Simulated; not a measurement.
# CH5FSSi: atomisation energy in Python

How much energy holds CH5FSSi together? Aim: an atomisation energy, for CH5FSSi, run from a script.

Program: an electronic-structure code, driven from Python. Level of theory: r2SCAN/def2-SVP. These are calculated values, not measurements.

## Step 1: The system

Bond lengths: F1–C2 1.342 Å, C2–Si3 1.821 Å, C2–S4 1.766 Å, C2–H5 1.099 Å, Si3–H6 1.522 Å, Si3–H7 1.515 Å, Si3–H8 1.442 Å, S4–H9 1.382 Å. Angles: F1–C2–Si3 106.5°, F1–C2–S4 112.5°, F1–C2–H5 107.5°, Si3–C2–S4 110.0°, Si3–C2–H5 112.1°, S4–C2–H5 108.4°, C2–Si3–H6 111.1°, C2–Si3–H7 112.6°, C2–Si3–H8 114.8°, H6–Si3–H7 103.6°, H6–Si3–H8 106.5°, H7–Si3–H8 107.5°, C2–S4–H9 97.2°.

No structure file is read: the coordinates are typed or built in the script.

## Step 2: The script

tae.py

```python
"""Energy to split CH5FSSi into its atoms."""

from collections import Counter

import dft


def single_point(molecule, charge=0, unpaired=0):
    calc = molecule.calculation().basis(gaussian="def2-SVP").functional("r2scan")
    if charge:
        calc = calc.charge(charge)
    if unpaired:
        calc = calc.spin("collinear", total=unpaired)
    return calc.run().report["free_energy_ev"]


def main() -> None:
    geometry_ang = [
        ("F", (-0.8764, 0.129, -1.5527)),
        ("C", (-0.2061, 0.6585, -0.518)),
        ("Si", (0.7774, -0.6918, 0.2058)),
        ("S", (-1.282, 1.3445, 0.7023)),
        ("H", (0.4279, 1.4647, -0.9137)),
        ("H", (1.6561, -0.1837, 1.3405)),
        ("H", (1.7685, -1.2807, -0.7775)),
        ("H", (0.0033, -1.7824, 0.7452)),
        ("H", (-2.1802, 0.2956, 0.7511)),
    ]
    ch5fssi = dft.Crystal.molecule()
    for symbol, xyz in geometry_ang:
        ch5fssi = ch5fssi.atom(symbol, xyz)

    # Hund ground states
    unpaired = {"F": 1, "C": 2, "Si": 2, "S": 2, "H": 1}
    counts = Counter(site.symbol for site in ch5fssi.cartesian_sites)
    atom_energy = {s: single_point(dft.Crystal.molecule().atom(s, (0, 0, 0)), 0, unpaired[s]) for s in counts}
    whole = single_point(ch5fssi, 0, 0)
    for s, e in atom_energy.items():
        print(f"{s:2s} x{counts[s]}  {e:14.5f} eV")
    print(f"CH5FSSi: {whole:.5f} eV")
    split = sum(counts[s] * e for s, e in atom_energy.items()) - whole
    print(f"atomisation energy (no zero-point term): {split:.3f} eV, {split / sum(counts.values()):.3f} eV an atom")


if __name__ == "__main__":
    main()
```

## Step 3: The input behind the calls

The engine receives this input (first run):

```yaml
crystal:
  periodic: [false, false, false]
  atoms:
    - { symbol: F, position_ang: [0.0, 0.0, 0.0] }
basis:
  gaussian:
    orbitals: def2-SVP
hamiltonian:
  xc: r2scan
magnetization:
  spin_polarized: true
  initial_magnetization: 1.0
```

## Step 4: Running it

Run with:

```sh
$ python tae.py
```

What it wrote:

```text
F  x1     -2710.22071 eV
C  x1     -1028.24726 eV
Si x1     -7870.75192 eV
S  x1    -10828.75057 eV
H  x5       -13.58417 eV
CH5FSSi: -22535.28388 eV
atomisation energy (no zero-point term): 29.393 eV, 3.266 eV an atom
```

Run time: 11 s. Hardware: 1 thread of Arm Neoverse V1, shared host; peak memory 0.2 GiB.

## Step 5: Inputs of later runs

The engine's inputs for some of the other runs:

Run 2, against run 1:

```diff
@@ -4 +4 @@
-    - { symbol: F, position_ang: [0.0, 0.0, 0.0] }
+    - { symbol: C, position_ang: [0.0, 0.0, 0.0] }
@@ -12 +12 @@
-  initial_magnetization: 1.0
+  initial_magnetization: 2.0
```

Run 5, against run 1:

```diff
@@ -4 +4 @@
-    - { symbol: F, position_ang: [0.0, 0.0, 0.0] }
+    - { symbol: H, position_ang: [0.0, 0.0, 0.0] }
```

Run 6, against run 1:

```diff
@@ -4 +4,9 @@
-    - { symbol: F, position_ang: [0.0, 0.0, 0.0] }
+    - { symbol: F, position_ang: [-0.8764, 0.129, -1.5527] }
+    - { symbol: C, position_ang: [-0.2061, 0.6585, -0.518] }
+    - { symbol: Si, position_ang: [0.7774, -0.6918, 0.2058] }
+    - { symbol: S, position_ang: [-1.282, 1.3445, 0.7023] }
+    - { symbol: H, position_ang: [0.4279, 1.4647, -0.9137] }
+    - { symbol: H, position_ang: [1.6561, -0.1837, 1.3405] }
+    - { symbol: H, position_ang: [1.7685, -1.2807, -0.7775] }
+    - { symbol: H, position_ang: [0.0033, -1.7824, 0.7452] }
+    - { symbol: H, position_ang: [-2.1802, 0.2956, 0.7511] }
@@ -10,3 +17,0 @@
-magnetization:
-  spin_polarized: true
-  initial_magnetization: 1.0
```

## Step 6: The runs side by side

From the records of these 6 runs:

| run | system | unpaired or total moment | energy (eV) | <S²> | SCF cycles | CPU time (s) |
| --- | --- | --- | --- | --- | --- | --- |
| 1 | F | 1 | -2710.2207 | 0.75 | 11 | 0.48 |
| 2 | C | 2 | -1028.2473 | 2.00 | 27 | 0.7 |
| 3 | Si | 2 | -7870.7519 | 2.01 | 65 | 2.3 |
| 4 | S | 2 | -10828.7506 | 2.00 | 45 | 1.5 |
| 5 | H | 1 | -13.5842 | 0.75 | 5 | 0.29 |
| 6 | CH5FSSi | not set | -22535.2839 | 0.00 | 15 | 5 |

Totals carry meaning only in balanced differences at one level of theory.

## Step 7: Outcome

| quantity | value |
| --- | --- |
| atomisation energy, no zero point | 29.393 eV |
| runs compared | 6 |

**Reading.** Zero-point motion and spin-orbit terms of the atoms are left out, and both would lower it. 29.393 eV from the electronic energies, without the zero-point term. The geometry is a force-field or estimated start, not a minimum of this method, and the basis set is short of its limit. All parts are taken at fixed geometry, without zero-point energy.
